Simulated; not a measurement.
**AlH5S: energies of removing a hydrogen, by script**

The task is energies of removing a hydrogen, for AlH5S. SMILES: [AlH3-][SH2+].

All numbers are computed with an electronic-structure code, driven from Python. Level of theory: CAM-B3LYP/pcseg-2.

## (1) The structure

Bond lengths: Al1–S2 2.218 Å, Al1–H3 1.542 Å, Al1–H4 1.590 Å, Al1–H5 1.615 Å, S2–H6 1.381 Å, S2–H7 1.391 Å. Angles: Al1–S2–H6 111.3°, Al1–S2–H7 109.9°, H6–S2–H7 109.0°, S2–Al1–H3 113.0°, S2–Al1–H4 106.5°, S2–Al1–H5 110.1°, H3–Al1–H4 109.0°, H3–Al1–H5 111.6°, H4–Al1–H5 106.3°.

No structure file is read: the coordinates are typed or built in the script.

## (2) The code

bde_alh5s.py reads:

```python
'''Cost of removing each kind of hydrogen from AlH5S, fragments frozen.'''

from dataclasses import dataclass

import dft as az


@dataclass
class Options:
    basis: str = 'pcseg-2'
    functional: str = 'cam_b3lyp'


settings = Options()


def energy(molecule, charge=0, unpaired=0):
    calc = (
        molecule.calculation()
        .basis(gaussian=settings.basis)
        .functional(settings.functional)
    )
    if charge:
        calc = calc.charge(charge)
    if unpaired:
        calc = calc.spin('collinear', total=unpaired)
    return calc.run(threads=1).report['free_energy_ev']

def without(molecule, index):
    rest = az.Crystal.molecule()
    for i, site in enumerate(molecule.cartesian_sites):
        if i != index:
            rest = rest.atom(site.symbol, site.position_ang)
    return rest


def main() -> None:
    molecule = (
        az.Crystal.molecule()
        .atom('Al', [-0.4033, -0.6927, -0.3938])
        .atom('S', [0.8308, 0.6287, 0.8913])
        .atom('H', [-0.3798, -2.1659, 0.0603])
        .atom('H', [-1.8938, -0.1469, -0.3018])
        .atom('H', [0.0423, -0.5384, -1.9381])
        .atom('H', [0.0577, 1.5906, 1.5114])
        .atom('H', [1.8074, 1.2566, 0.125])
    )

    whole = energy(molecule, 0)
    hydrogen = energy(az.Crystal.molecule().atom('H', (0, 0, 0)), 0, 1)
    print(f'E(molecule) = {whole:.5f} eV, E(H) = {hydrogen:.5f} eV')
    for index in [4, 6]:
        radical = energy(without(molecule, index), 0, 1)
        print(f'H{index}: homolysis {23.060548 * (radical + hydrogen - whole):.1f} kcal/mol')
        anion = energy(without(molecule, index), -1)
        print(f'H{index}: loss of a proton {23.060548 * (anion - whole):.1f} kcal/mol')


if __name__ == '__main__':
    main()
```

## (3) What the engine is handed

The engine receives this input (first run):

```yaml
crystal:
  periodic: [false, false, false]
  atoms:
    - { symbol: Al, position_ang: [-0.4033, -0.6927, -0.3938] }
    - { symbol: S, position_ang: [0.8308, 0.6287, 0.8913] }
    - { symbol: H, position_ang: [-0.3798, -2.1659, 0.0603] }
    - { symbol: H, position_ang: [-1.8938, -0.1469, -0.3018] }
    - { symbol: H, position_ang: [0.0423, -0.5384, -1.9381] }
    - { symbol: H, position_ang: [0.0577, 1.5906, 1.5114] }
    - { symbol: H, position_ang: [1.8074, 1.2566, 0.125] }
basis:
  gaussian:
    orbitals: pcseg-2
hamiltonian:
  xc: cam_b3lyp
```

## (4) Running it

Launch:

```bash
$ python bde_alh5s.py
```

What it wrote:

```text
E(molecule) = -17513.75331 eV, E(H) = -13.57911 eV
H4: homolysis 84.8 kcal/mol
H4: loss of a proton 397.8 kcal/mol
H6: homolysis 80.7 kcal/mol
H6: loss of a proton 297.2 kcal/mol
```

It took 15 s on 1 thread of INTEL XEON PLATINUM 8581C at 2.30GHz (Emerald Rapids), shared host; peak memory 0.41 GiB.

## (5) What changed from run to run

The engine's inputs for some of the other runs:

Run 3, against run 1:

```diff
@@ -8 +7,0 @@
-    - { symbol: H, position_ang: [0.0423, -0.5384, -1.9381] }
@@ -15,0 +15,3 @@
+magnetization:
+  spin_polarized: true
+  initial_magnetization: 1.0
```

Run 5, against run 1:

```diff
@@ -10 +9,0 @@
-    - { symbol: H, position_ang: [1.8074, 1.2566, 0.125] }
@@ -15,0 +15,3 @@
+magnetization:
+  spin_polarized: true
+  initial_magnetization: 1.0
```

Run 6, against run 1:

```diff
@@ -10 +9,0 @@
-    - { symbol: H, position_ang: [1.8074, 1.2566, 0.125] }
@@ -15,0 +15 @@
+total_charge: -1.0
```

## (6) What the script built

Run 6 starts from these 6 atoms:

```xyz
6

Al   -0.403   -0.693   -0.394
S     0.831    0.629    0.891
H    -0.380   -2.166    0.060
H    -1.894   -0.147   -0.302
H     0.042   -0.538   -1.938
H     0.058    1.591    1.511
```

## (7) The engine's runs

The 6 runs, in the order started:

```csv
run,system,unpaired or total moment,energy (eV),<S²>,SCF cycles,CPU time (s)
1,AlH5S,not set,-17513.7533,0.00,13,1.7
2,H,1,-13.5791,0.75,10,0.06
3,AlH4S,1,-17496.4981,0.75,20,2.8
4,"AlH4S, charge -1",not set,-17496.5024,0.00,21,1.6
5,AlH4S,1,-17496.6730,0.76,40,7.3
6,"AlH4S, charge -1",not set,-17500.8656,0.00,14,1.4
```

Totals carry meaning only in balanced differences at one level of theory.

## (8) Outcome

| quantity | value |
| --- | --- |
| weakest bond to hydrogen among those tried (homolysis) | H6 (counted from 0), 80.7 kcal/mol |
| easiest loss of a proton among those tried | H6, 297.2 kcal/mol |
| runs compared | 6 |

In words: Atoms are numbered as in the script, from 0. The fragments aren't relaxed and zero-point energy is left out, so these aren't bond dissociation enthalpies. Losing a bare proton in the gas phase costs far more than homolysis, as charges must be parted. All 6 runs converged (10 to 40 cycles). The geometry is a force-field or estimated start, not a minimum of this method, and the basis set is short of its limit. All parts are taken at fixed geometry, without zero-point energy. Anions want diffuse functions, which this basis lacks.
